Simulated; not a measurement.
# Li6Rh: a trial structure relaxed, part 2 of 2

Where does this trial cell of Li6Rh go when cell and atoms are let free?

DFT PBE, scalar-relativistic, plane waves, PAW.

### 4 Full relaxation

The end of the coarse run is made exact in the group found at a tolerance of 0.06 Å and reduced to its primitive cell.

Contents of input.yaml:

```yaml
crystal:
  lattice:
    - [-3.6606206154, 3.6606206154, 3.6606206154]
    - [3.6606206154, -3.6606206154, 3.6606206154]
    - [3.6606206154, 3.6606206154, -3.6606206154]
  atoms:
    - { symbol: Li, position: [0.0, 0.6858171958, 0.6858171958] }
    - { symbol: Li, position: [0.0, 0.3141828042, 0.3141828042] }
    - { symbol: Li, position: [0.6858171958, 0.0, 0.6858171958] }
    - { symbol: Li, position: [0.3141828042, 0.0, 0.3141828042] }
    - { symbol: Li, position: [0.6858171958, 0.6858171958, 0.0] }
    - { symbol: Li, position: [0.3141828042, 0.3141828042, 0.0] }
    - { symbol: Rh, position: [0.0, 0.0, 0.0] }
basis:
  ecutwfc: 420
kpoints:
  mp_grid: { grid: [8, 8, 8] }
hamiltonian:
  xc: pbe
scf:
  occupations: { method: gaussian, width: 0.1 }
output:
  forces: true
  stress: true
  eigenvalues: true
relax:
  adjacent_minimum: "off"
  f_tol: 0.01
  max_steps: 80
  cell: { stress_tol: 0.05 }
```

The run is started by

```
$ dft run input.yaml --threads 1 --pin off --max-ram 2048MiB --backend cpu --events-out ev --progress --plain --runs-dir out
```

The log of the run, cut to the lines that bear on the results:

```text
Warning: RAYON_NUM_THREADS=1 ignored (pool sized by the plan → 1); use --threads N
[...]
Pseudopotentials: kind: paw
Pseudopotential: Li, paw, valence charge 3, recommended cutoff 420 eV (normal), Li.paw
Pseudopotential: Rh, paw, valence charge 17, recommended cutoff 420 eV (normal), Rh.paw
Functional definition: PBE
[...]
Crystal: 7 atoms, lattice volume = 196.211 Å³
Basis set: ecut = 420 eV, 3805 PW (Γ), exchange–correlation on 90×90×90 points (8 copies of the dense FFT grid, shifted against one another)
Bands: 25, of which v1, the nominal top of the filled ones, is band 18 counted from 1 (17 counted from 0)
Symmetry: 48 space group operations
Space group: Im-3m (ITA 229), of the structure as read, at distance tolerance 5.8e-5 Å
k-points: 29 of 512
[...]
SCF iter   1: F=—  HF=-7628.391616 eV  |F-HF|=—  |Δ(HF+E_count)|=         —  Δρ=4.55e-3  dr2=5.76e-2  ethr=1.77e-3  ⟨swp⟩=7.0  Hψ=3381  notcnv=0
[...]
  F+E_penalty+E_count = -7628.38955637 eV   max|allowed force component| = 6.780e-3 eV/Å   (the final SCF, on the basis selected at the relaxed cell)
  cell:  # Å, volume = 197.0968 Å³
    - [-3.666118613825771, 3.666118613825771, 3.666118613825771]
    - [3.666118613825771, -3.666118613825771, 3.666118613825771]
    - [3.666118613825771, 3.666118613825771, -3.666118613825771]
  atoms:
    - { symbol: Li, position: [-2.5386846807755496e-20, 0.6861079567616036, 0.6861079567616036] }
    - { symbol: Li, position: [-2.538684680775566e-20, 0.3138920432383963, 0.3138920432383963] }
    - { symbol: Li, position: [0.6861079567616036, -3.3849129077007585e-20, 0.6861079567616036] }
    - { symbol: Li, position: [0.3138920432383963, -3.38491290770074e-20, 0.3138920432383963] }
    - { symbol: Li, position: [0.6861079567616036, 0.6861079567616036, -8.462282269251857e-21] }
    - { symbol: Li, position: [0.3138920432383963, 0.3138920432383963, -8.462282269251848e-21] }
    - { symbol: Rh, position: [-2.5386846807755608e-20, -3.384912907700743e-20, -8.46228226925185e-21] }
```

Run time: 26 s. Hardware: 1 thread of Arm Neoverse V1, shared host; peak memory 0.47 GiB.

Step by step:

| step | energy from step 1 (eV/cell) | largest force component (eV/Å) | pressure (GPa) | volume (Å³) |
| --- | --- | --- | --- | --- |
| 1 | 0.0000 | 0.0051 | 0.07 | 196.21 |
| 2 | -0.0002 | 0.0068 | 0.04 | 197.10 |
| 3 | -0.0002 | 0.0068 | 0.04 | 197.10 |

Step 1 is the start. Step 3 repeats the geometry before it on a plane-wave basis chosen anew for that cell, so its energy need not be comparable with the rows above.

Lengths and angles in the start's conventional setting:

|  | before | after | change |
| --- | --- | --- | --- |
| a (Å) | 7.321 | 7.332 | +0.2 % |
| b (Å) | 7.321 | 7.332 | +0.2 % |
| c (Å) | 7.321 | 7.332 | +0.2 % |
| volume (Å³/atom) | 28.03 | 28.16 | +0.5 % |
| shortest distance (Å) | 2.300 | 2.302 | +0.1 % |
| space group (0.01 Å) | Im-3m | Im-3m | same |

The run keeps the 48 symmetry operations of the start, so it could not have lowered the symmetry.

### 5 Changing settings: ecutwfc 600 eV, hubbard.sites [{species: Rh, l: d, u_eff: 2.0}], hubbard.double_counting amf, occupations.width 0.2

Contents of input.yaml:

```yaml
crystal:
  lattice:
    - [-3.6661186138, 3.6661186138, 3.6661186138]
    - [3.6661186138, -3.6661186138, 3.6661186138]
    - [3.6661186138, 3.6661186138, -3.6661186138]
  atoms:
    - { symbol: Li, position: [0.0, 0.6861079568, 0.6861079568] }
    - { symbol: Li, position: [0.0, 0.3138920432, 0.3138920432] }
    - { symbol: Li, position: [0.6861079568, 0.0, 0.6861079568] }
    - { symbol: Li, position: [0.3138920432, 0.0, 0.3138920432] }
    - { symbol: Li, position: [0.6861079568, 0.6861079568, 0.0] }
    - { symbol: Li, position: [0.3138920432, 0.3138920432, 0.0] }
    - { symbol: Rh, position: [0.0, 0.0, 0.0] }
basis:
  ecutwfc: "600 eV"
kpoints:
  mp_grid: { grid: [8, 8, 8] }
hamiltonian:
  xc: pbe
  hubbard: { sites: [{ species: Rh, l: d, u_eff: 2.0 }], double_counting: amf }
scf:
  occupations: { method: gaussian, width: 0.2 }
output:
  forces: true
  eigenvalues: true
  stress: true
```

The run is started by

```
$ dft run input.yaml --threads 1 --pin off --max-ram 2048MiB --backend cpu --events-out ev --progress --plain --runs-dir out
```

The log of the run, cut to the lines that bear on the results:

```text
Warning: RAYON_NUM_THREADS=1 ignored (pool sized by the plan → 1); use --threads N
Li: projections on atomic orbitals take those of the free atom 1s2 2s1, of charge +0.00 (hamiltonian.pseudopotentials.projection_atoms); the dataset's partial waves leave at most 8.9e-11 of an orbital's norm unspanned inside its sphere
Rh: projections on atomic orbitals take those of the free atom [Ar 3d10] 4s2 4p6 4d8 5s1, of charge +0.00 (hamiltonian.pseudopotentials.projection_atoms); the dataset's partial waves leave at most 8.9e-6 of an orbital's norm unspanned inside its sphere
[...]
[... 4 set-up lines as earlier in the session ...]
[...]
Crystal: 7 atoms, lattice volume = 197.097 Å³
[...]
SCF converged after 10 iterations
Free energy (F): -7628.422746 eV
[...]
E sigma→0 (E₀):  -7628.397657 eV
Entropy (-TS):   -0.050178 eV (-7.168 meV/atom)
Fermi energy:    1.081399 eV
[...]
DFT+U double counting: amf (around mean field; hamiltonian.hubbard.double_counting)
--- Forces (eV/Å), atoms counted from 1 ---
  atom   1  Li    -0.01126421    -0.00000000     0.00000000
  atom   2  Li     0.01126421     0.00000000     0.00000000
  atom   3  Li     0.00000000    -0.01126421     0.00000000
  atom   4  Li    -0.00000000     0.01126421    -0.00000000
  atom   5  Li     0.00000000    -0.00000000    -0.01126421
  atom   6  Li    -0.00000000    -0.00000000     0.01126421
  atom   7  Rh     0.00000000     0.00000000     0.00000000
[...]
--- Stress (GPa, compression-positive) ---
        0.039773       0.000000       0.000000
        0.000000       0.039773       0.000000
       -0.000000      -0.000000       0.039773
  P = ⅓ Tr σ = 0.0398 GPa (0.398 kbar)
--- Band table (eV; the first three rows and the last of 29) ---
[... band rows left out ...]
[...]
Occupation matrices written to <dir>
```

Wall time 21 s (1 thread of Arm Neoverse V1, shared host); peak memory 0.68 GiB.

| run | ending | energy change | pressure (GPa) | gap (eV) | force (eV/Å) | cycles | time |
| --- | --- | --- | --- | --- | --- | --- | --- |
| step 4 | converged | 0 | 0.0 | 0.00 | 0.01 | - | 26 s |
| variant | converged | -2.0 meV/atom (σ→0) (U changed: no physical gain or loss) | 0.0 | 0.00 | 0.01 | 10 | 21 s |

Changing the cutoff, Hubbard U and smearing moves the energy by -2.0 meV/atom (σ→0 values). The U term adds an energy of its own, so the shift says nothing about which run is better.

### 6 Outcome

The summary covers parts 1 to 2. Changes of volume or cell count from the first structure of part 1.

| quantity | value |
| --- | --- |
| symmetry at the end (tolerance 0.05 Å) | space group Im-3m (No. 229) |
| conventional cell | a = 7.332 Å, b = 7.332 Å, c = 7.332 Å, α = 90.00°, β = 90.00°, γ = 90.00° |
| volume | 28.16 Å³/atom |
| energy over the elements | +0.37 eV/atom |
| gap on the mesh | none (metal) |

What this shows: The space group Im-3m (No. 229) is kept, and the volume per atom grows by 138.3 % from the first guess. The formation energy is positive, so the separate elements lie lower. No finished test with a distortion of lower symmetry is shown, so the end may be a saddle point.
